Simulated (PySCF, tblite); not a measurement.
# C4H11BGe2O: geometry, infrared bands and NMR shifts

Wanted: the infrared bands and NMR shifts of C4H11BGe2O (`C#CB(O)[C@H]([GeH3])[CH2][GeH3]`), by calculation.

Computed with tblite 0.8.0 and PySCF 2.14.0, with density-fitted response routines of our own, on a single molecule in the gas phase. Atoms count from 0, in the outputs and in this text.

### Step 1. Starting geometry

19 atoms, charge 0, multiplicity 1; geometry from: force field or distance geometry start.

Bonds of the start (Å): C0–C1 1.19, C1–B2 1.55, B2–O3 1.45, B2–C4 1.59, C4–Ge5 1.95, C4–C6 1.53, C6–Ge7 1.96, C0–H8 1.06, O3–H9 1.00, C4–H10 1.12, Ge5–H11 1.55, Ge5–H12 1.56, Ge5–H13 1.55, C6–H14 1.10, C6–H15 1.13, Ge7–H16 1.55, Ge7–H17 1.55, Ge7–H18 1.55.

### Step 2. Optimising the geometry with GFN2-xTB

Job settings and geometry (Å):

```
{"job": {"kind": "relax", "xc": "GFN2-xTB", "basis": "xTB"}, "charge": 0, "multiplicity": 1}
C     -1.548100     3.097600    -0.305600
C     -1.209700     2.037200     0.119300
B     -0.745100     0.668300     0.682900
O     -0.724200     0.460400     2.116000
C     -0.247700    -0.471700    -0.315400
Ge    -1.417400    -2.024300    -0.140300
C      1.208500    -0.872000    -0.053700
Ge     2.468200     0.549600    -0.531000
H     -1.860500     4.034900    -0.684700
H     -1.620700     0.083800     2.348500
H     -0.339300    -0.111200    -1.371700
H     -2.880600    -1.609200    -0.424300
H     -1.309900    -2.578000     1.315400
H     -0.972200    -3.117100    -1.149200
H      1.462800    -1.754700    -0.662900
H      1.348600    -1.141300     1.031600
H      3.913400     0.052000    -0.303600
H      2.265300     0.907300    -2.028100
H      2.199000     1.797700     0.349300
```

Run with:

```sh
$ OMP_NUM_THREADS=1 python probes_run.py task.json out
```

This one command runs all jobs of the session in turn.

Output:

```text
step      E/eV     max force
  0    -632.08913    2.462
  1    -632.18584    4.743
  2    -632.31798    1.650
  3    -632.37064    0.708
  4    -632.40414    0.500
  5    -632.43670    0.387
  6    -632.44830    0.305
  7    -632.47307    0.443
  8    -632.50584    0.577
  9    -632.50288    1.949
 10    -632.57454    0.720
 11    -632.61989    0.717
 12    -632.59015    3.287
 13    -632.74692    0.699
 14    -632.78665    0.719
 15    -632.82319    2.138
 16    -632.86849    0.948
 17    -632.90521    0.489
 18    -632.95778    0.406
 19    -632.97520    0.519
 20    -632.99719    0.342
 21    -633.01668    0.214
 22    -633.02176    0.154
 23    -633.02475    0.301
 24    -633.02957    0.203
 25    -633.03502    0.208
 26    -633.03902    0.126
 27    -633.04074    0.087
 28    -633.04214    0.095
 29    -633.04348    0.093
 30    -633.04483    0.092
 31    -633.04640    0.094
 32    -633.04818    0.096
 33    -633.04979    0.086
 34    -633.05085    0.066
 35    -633.05154    0.058
 36    -633.05220    0.068
 37    -633.05295    0.064
 38    -633.05373    0.083
 39    -633.05441    0.084
 40    -633.05497    0.063
 41    -633.05550    0.052
 42    -633.05600    0.055
 43    -633.05641    0.040
 44    -633.05675    0.043
 45    -633.05710    0.040
 46    -633.05748    0.040
 47    -633.05780    0.041
 48    -633.05803    0.037
 49    -633.05823    0.039
 50    -633.05849    0.040
 51    -633.05883    0.049
 52    -633.05920    0.050
 53    -633.05956    0.043
 54    -633.05993    0.051
 55    -633.06037    0.065
 56    -633.06084    0.064
 57    -633.06124    0.045
 58    -633.06157    0.055
 59    -633.06189    0.065
 60    -633.06223    0.056
 61    -633.06252    0.032
 62    -633.06268    0.023
 63    -633.06277    0.022
 64    -633.06287    0.026
 65    -633.06302    0.035
 66    -633.06322    0.036
 67    -633.06337    0.024
 68    -633.06345    0.020
 69    -633.06351    0.026
 70    -633.06358    0.030
 71    -633.06372    0.042
 72    -633.06392    0.047
 73    -633.06411    0.032
 74    -633.06426    0.028
 75    -633.06437    0.026
 76    -633.06452    0.035
 77    -633.06473    0.053
 78    -633.06500    0.043
 79    -633.06530    0.046
 80    -633.06559    0.050
 81    -633.06593    0.049
 82    -633.06631    0.057
 83    -633.06663    0.035
 84    -633.06686    0.034
 85    -633.06706    0.057
 86    -633.06733    0.062
 87    -633.06766    0.058
 88    -633.06796    0.038
 89    -633.06813    0.030
 90    -633.06824    0.027
 91    -633.06838    0.032
 92    -633.06856    0.037
 93    -633.06872    0.028
 94    -633.06883    0.020
 95    -633.06892    0.029
 96    -633.06905    0.036
 97    -633.06924    0.043
 98    -633.06944    0.035
 99    -633.06956    0.032
100    -633.06963    0.023
101    -633.06972    0.030
102    -633.06987    0.043
103    -633.07005    0.042
104    -633.07020    0.038
105    -633.07030    0.069
106    -633.07041    0.028
107    -633.07058    0.033
108    -633.07106    0.049
109    -633.07140    0.044
110    -633.07179    0.044
111    -633.07216    0.048
112    -633.07265    0.052
113    -633.07327    0.063
114    -633.07393    0.074
115    -633.07452    0.050
116    -633.07498    0.051
117    -633.07548    0.058
118    -633.07592    0.046
119    -633.07645    0.047
120    -633.07691    0.053
121    -633.07737    0.124
122    -633.07792    0.063
123    -633.07871    0.060
124    -633.07968    0.130
125    -633.08039    0.091
126    -633.08130    0.084
127    -633.08213    0.068
128    -633.08306    0.070
129    -633.08431    0.088
130    -633.08575    0.097
131    -633.08694    0.112
132    -633.08775    0.107
133    -633.08835    0.049
134    -633.08856    0.046
135    -633.08874    0.048
136    -633.08902    0.048
137    -633.08931    0.056
138    -633.08961    0.038
139    -633.08982    0.023
140    -633.08996    0.063
141    -633.09005    0.036
142    -633.09015    0.023
143    -633.09026    0.034
144    -633.09042    0.067
145    -633.09064    0.086
146    -633.09093    0.084
147    -633.09129    0.057
148    -633.09168    0.054
149    -633.09208    0.047
150    -633.09254    0.070
151    -633.09315    0.084
152    -633.09397    0.081
153    -633.09486    0.104
154    -633.09569    0.082
155    -633.09632    0.078
156    -633.09703    0.059
157    -633.09777    0.063
158    -633.09853    0.072
159    -633.09893    0.046
160    -633.09919    0.090
161    -633.09935    0.039
162    -633.09951    0.035
163    -633.09973    0.039
164    -633.09988    0.025
165    -633.10004    0.031
166    -633.10019    0.029
167    -633.10032    0.039
168    -633.10046    0.037
169    -633.10057    0.042
170    -633.10071    0.025
171    -633.10091    0.029
172    -633.10116    0.036
173    -633.10142    0.044
174    -633.10167    0.043
175    -633.10192    0.035
176    -633.10215    0.039
177    -633.10234    0.046
178    -633.10246    0.044
179    -633.10265    0.031
180    -633.10288    0.048
181    -633.10320    0.053
182    -633.10347    0.052
183    -633.10366    0.056
184    -633.10387    0.040
185    -633.10408    0.075
186    -633.10433    0.045
187    -633.10462    0.026
188    -633.10486    0.025
189    -633.10500    0.030
190    -633.10515    0.038
191    -633.10530    0.032
192    -633.10544    0.029
193    -633.10555    0.024
194    -633.10563    0.023
195    -633.10569    0.014
196    -633.10574    0.012
197    -633.10577    0.015
198    -633.10579    0.014
199    -633.10581    0.009
```

Hardware: 1 thread of Arm Neoverse V2, shared host.

The steps of the relaxation: (not every step is listed)

```
step  energy from step 0 (eV)  largest force (eV/Å)
   0                   0.0000                2.4617
   1                  -0.0967                4.7435
   2                  -0.2289                1.6501
   3                  -0.2815                0.7084
   4                  -0.3150                0.5000
   5                  -0.3476                0.3869
   6                  -0.3592                0.3045
   7                  -0.3839                0.4430
   8                  -0.4167                0.5771
  26                  -0.9499                0.1262
  44                  -0.9676                0.0426
  62                  -0.9736                0.0233
  80                  -0.9765                0.0504
  98                  -0.9803                0.0350
 116                  -0.9859                0.0512
 134                  -0.9994                0.0463
 152                  -1.0048                0.0806
 170                  -1.0116                0.0249
 188                  -1.0157                0.0249
 194                  -1.0165                0.0226
 195                  -1.0166                0.0145
 196                  -1.0166                0.0119
 197                  -1.0166                0.0146
 198                  -1.0167                0.0136
 199                  -1.0167                0.0087
```

Close pairs (by a distance rule), those that changed most:

```
   bond  before (Å)  after (Å)  change (Å)
  B2–O3       1.448      1.341      -0.108
Ge5–H12       1.561      1.496      -0.065
Ge7–H17       1.553      1.495      -0.057
Ge7–H18       1.551      1.495      -0.056
Ge5–H11       1.547      1.498      -0.050
Ge5–H13       1.553      1.508      -0.044
Ge7–H16       1.545      1.502      -0.043
  O3–H9       1.000      0.959      -0.041
```

The final coordinates are the input of the step that follows.

### Step 3. Harmonic vibrations with GFN2-xTB

Job settings and geometry (Å):

```
{"job": {"kind": "ir", "xc": "GFN2-xTB", "basis": "xTB"}, "charge": 0, "multiplicity": 1}
C     -0.630720     3.185883     0.041120
C     -0.799498     2.013257     0.257663
B     -1.051260     0.529483     0.498470
O     -1.891770     0.063682     1.433301
C     -0.371247    -0.602389    -0.376314
Ge    -1.286134    -2.308537     0.077596
C      1.132805    -0.766187    -0.139706
Ge     2.238130     0.792828    -0.634352
H     -0.477675     4.209307    -0.149893
H     -2.346776     0.686577     2.002244
H     -0.525610    -0.387381    -1.440244
H     -2.767274    -2.293296    -0.143053
H     -1.033298    -2.718966     1.493972
H     -0.732270    -3.425014    -0.771627
H      1.496468    -1.622402    -0.719206
H      1.316283    -1.003300     0.911239
H      3.662274     0.367191    -0.850707
H      1.776892     1.426525    -1.907655
H      2.280875     1.861992     0.409690
```

Output:

```text
mode    cm-1     km/mol
  1      24.2      0.65
  2      59.8      0.34
  3      86.5      0.45
  4     121.6      0.51
  5     127.2      0.28
  6     148.2      0.85
  7     167.2      1.36
  8     175.0      1.20
  9     184.2      0.38
 10     242.8      1.61
 11     308.2      2.72
 12     421.2     35.90
 13     447.7     22.24
 14     461.8      8.72
 15     493.2     71.05
 16     504.6     57.01
 17     566.8     81.24
 18     612.6     29.86
 19     660.7     67.79
 20     665.6     11.26
 21     689.0     93.97
 22     704.3     88.35
 23     714.1     43.09
 24     769.0    990.06
 25     784.6     31.72
 26     805.4     30.43
 27     856.5    147.36
 28     862.6     64.97
 29     876.0     81.30
 30     877.4    163.23
 31     934.9     79.36
 32    1047.2     17.98
 33    1068.0     34.67
 34    1091.2     53.33
 35    1161.3    130.02
 36    1242.5     43.58
 37    1272.1     65.94
 38    1283.0    264.03
 39    1455.1      0.83
 40    1925.7    252.93
 41    1960.1    203.94
 42    2021.4    408.89
 43    2047.0    458.09
 44    2059.4    439.45
 45    2073.9    608.35
 46    2203.7     37.12
 47    2891.1     30.76
 48    2897.3     67.73
 49    2938.4     35.70
 50    3356.4      0.34
 51    3584.0      4.87
```

Which atoms move in the most intense modes:

```
cm⁻¹  km/mol                                   atoms
 769   990.1  H11 20 %, H12 20 %, H13 18 %, H17 13 %
1283   264.0              B2 60 %, O3 22 %, H10 10 %
1926   252.9            H13 67 %, H11 19 %, H12 13 %
1960   203.9            H16 58 %, H17 21 %, H18 20 %
2021   408.9            H11 44 %, H13 32 %, H12 22 %
2047   458.1            H16 39 %, H18 29 %, H17 28 %
2059   439.4                      H12 60 %, H11 35 %
2074   608.4                      H17 50 %, H18 46 %
```

### Step 4. NMR shieldings: PBE0/pcSseg-1

Same as in step 3 but for these lines:

```diff
@@ -1,2 +1,2 @@
-{"job": {"kind": "ir", "xc": "GFN2-xTB", "basis": "xTB"}, "charge": 0, "multiplicity": 1}
+{"job": {"kind": "nmr", "xc": "PBE0", "basis": "pcSseg-1"}, "charge": 0, "multiplicity": 1}
 C     -0.630720     3.185883     0.041120
```

Method: GIAO PBE0/pcSseg-1 NMR shielding, non-relativistic, gas phase.

Output:

```text
coarse grid: 73104 points
cycle   1  E = -4411.6273644170  dE = -5.018e-01  |g| = 1.351e+00  |ddm| = 4.138e+00
cycle   2  E = -4411.4964990464  dE =  1.309e-01  |g| = 1.509e+00  |ddm| = 1.552e+00
cycle   3  E = -4411.7757814768  dE = -2.793e-01  |g| = 2.948e-01  |ddm| = 1.047e+00
cycle   4  E = -4411.7916464285  dE = -1.586e-02  |g| = 1.231e-01  |ddm| = 2.576e-01
cycle   5  E = -4411.7943501414  dE = -2.704e-03  |g| = 5.003e-02  |ddm| = 1.010e-01
cycle   6  E = -4411.7949214498  dE = -5.713e-04  |g| = 7.050e-03  |ddm| = 3.465e-02
cycle   7  E = -4411.7949292703  dE = -7.821e-06  |g| = 2.321e-03  |ddm| = 7.037e-03
final grid: 152416 points
cycle   8  E = -4411.7948876528  dE =  1.117e-06  |g| = 3.248e-03  |ddm| = 5.526e-03
cycle   9  E = -4411.7948844653  dE =  3.187e-06  |g| = 4.904e-03  |ddm| = 7.090e-03
cycle  10  E = -4411.7948901699  dE = -5.705e-06  |g| = 4.092e-04  |ddm| = 4.295e-03
cycle  11  E = -4411.7948902079  dE = -3.796e-08  |g| = 1.146e-04  |ddm| = 3.551e-04
cycle  12  E = -4411.7948902112  dE = -3.263e-09  |g| = 1.880e-05  |ddm| = 8.588e-05
cycle  13  E = -4411.7948902112  dE = -6.185e-11  |g| = 6.237e-06  |ddm| = 1.860e-05
converged SCF energy = -4411.7948902112

GIAO shielding tensors (ppm)
atom      isotropic    diamagn.    paramagn.     s11        s22        s33       span
  0 C       77.352     261.714    -184.362      5.170     17.572    209.315    204.145
  1 C       93.870     258.487    -164.617    -13.207      3.091    291.725    304.932
  2 B       61.650     192.049    -130.399     22.211     60.378    102.361     80.150
  3 O      142.276     385.250    -242.974     -2.491    151.027    278.292    280.783
  4 C      164.444     252.162     -87.718    156.176    163.406    173.750     17.575
  5 Ge    1552.219    2754.241   -1202.022   1473.366   1485.387   1697.905    224.539
  6 C      177.256     249.827     -72.571    165.522    173.475    192.772     27.250
  7 Ge    1562.529    2755.036   -1192.507   1477.164   1529.807   1680.616    203.453
  8 H       28.988      33.713      -4.725     24.405     25.364     37.193     12.789
  9 H       25.694      29.427      -3.733     20.498     22.248     34.336     13.838
 10 H       30.514      32.520      -2.006     25.576     31.009     34.957      9.381
 11 H       27.887      28.587      -0.700     20.844     22.936     39.880     19.035
 12 H       28.088      29.035      -0.947     21.963     23.599     38.704     16.740
 13 H       28.351      29.069      -0.718     21.529     23.632     39.893     18.364
 14 H       30.138      31.211      -1.073     22.430     31.684     36.301     13.871
 15 H       30.733      31.616      -0.882     24.632     31.573     35.996     11.363
 16 H       28.132      28.931      -0.799     21.133     22.559     40.704     19.572
 17 H       27.985      30.046      -2.061     21.848     23.670     38.436     16.588
 18 H       27.663      29.984      -2.321     20.673     24.063     38.252     17.579
```

It took 75 s on 1 thread of Arm Neoverse V2, shared host; peak memory 1.2 GiB.

The references, computed at this level on geometries of the same kind, shield at (ppm): ¹H TMS 31.72, ¹³C TMS 186.9, ¹⁷O H2O 336.1, ¹¹B BF3·OEt2 100.1, ⁷³Ge GeMe4 1331. Their shielding less the atom's gives the shift. The references are single molecules in the gas phase, so shifts against H2O, NH3, PH3, H3PO4 or CFCl3 are not on the usual liquid scales and can be off by tens of ppm. Atoms listed in one row are averaged.

```
        atoms                               environment  σ (ppm)  δ (ppm)
           C0                    terminal alkyne carbon     77.4    109.6
           C1                             alkyne carbon     93.9     93.1
           C4                 sp3 CH bonded to B and Ge    164.4     22.5
           C6                      sp3 CH2 bonded to Ge    177.3      9.7
           H9         hydrogen on an oxygen bonded to B    25.69     6.02
H16, H17, H18       hydrogen on a germanium bonded to C    27.93     3.79
H11, H12, H13       hydrogen on a germanium bonded to C    28.11     3.61
           H8      hydrogen on a terminal alkyne carbon    28.99     2.73
          H14       hydrogen on an sp3 CH2 bonded to Ge    30.14     1.58
          H10  hydrogen on an sp3 CH bonded to B and Ge    30.51     1.20
          H15       hydrogen on an sp3 CH2 bonded to Ge    30.73     0.98
           B2                    boron bonded to 2 C, O     61.6     38.4
           O3                     oxygen bonded to B, H    142.3    193.8
          Ge5                germanium bonded to C, 3 H     1552     -221
          Ge7                germanium bonded to C, 3 H     1563     -232
```

The run also stored atomic charges by several schemes (e):

```
atoms  Mulliken    IAO  Hirshfeld  ESP fit
   C0     -0.22  -0.17      -0.06    -0.22
   C1     -0.10  -0.16      -0.12    -0.38
   B2      0.70   0.36       0.22     0.63
   O3     -0.38  -0.49      -0.20    -0.64
   C4     -0.71  -0.46      -0.17    -0.12
  Ge5      0.28   0.48       0.28     0.12
   C6     -0.48  -0.47      -0.14    -0.18
  Ge7      0.25   0.47       0.29     0.23
```

Mayer bond orders: C0–C1 2.53, C1–B2 0.95, B2–O3 1.31, B2–C4 0.85, C4–Ge5 0.91, C4–C6 1.00, C6–Ge7 0.92.

### Step 5. Summary of results

```
                                                              quantity                                         value
                             strongest single infrared mode (GFN2-xTB)                          769 cm⁻¹, 990 km/mol
                                          zero-point energy (GFN2-xTB)                                 78.5 kcal/mol
                                ¹³C shifts against TMS (PBE0/pcSseg-1)                    109.6, 93.1, 22.5, 9.7 ppm
¹H shifts against TMS (PBE0/pcSseg-1, means over atoms taken as alike)  6.02, 3.79, 3.61, 2.73, 1.58, 1.20, 0.98 ppm
                           ¹¹B shifts against BF3·OEt2 (PBE0/pcSseg-1)                                      38.4 ppm
                                ¹⁷O shifts against H2O (PBE0/pcSseg-1)                                     193.8 ppm
                             ⁷³Ge shifts against GeMe4 (PBE0/pcSseg-1)                                -221, -232 ppm
```

**Reading.** Over 199 steps the energy fell by 1.017 eV; of the close pairs, B2–O3 changed most, 1.448 to 1.341 Å. No mode is imaginary among the 51: a minimum at this level. The strongest single mode, at 769 cm⁻¹, is spread over several atoms, H11, H12, H13, H17 among them. GFN2-xTB is a fitted tight-binding method: band positions and strengths are rough. Its intensities can rank the bands wrongly. At PBE0/pcSseg-1: Shielding is most anisotropic at C1 (span 305 ppm, paramagnetic term -165 ppm). Spin-orbit coupling is left out, which matters for shieldings and couplings at and beside the heavy atoms.
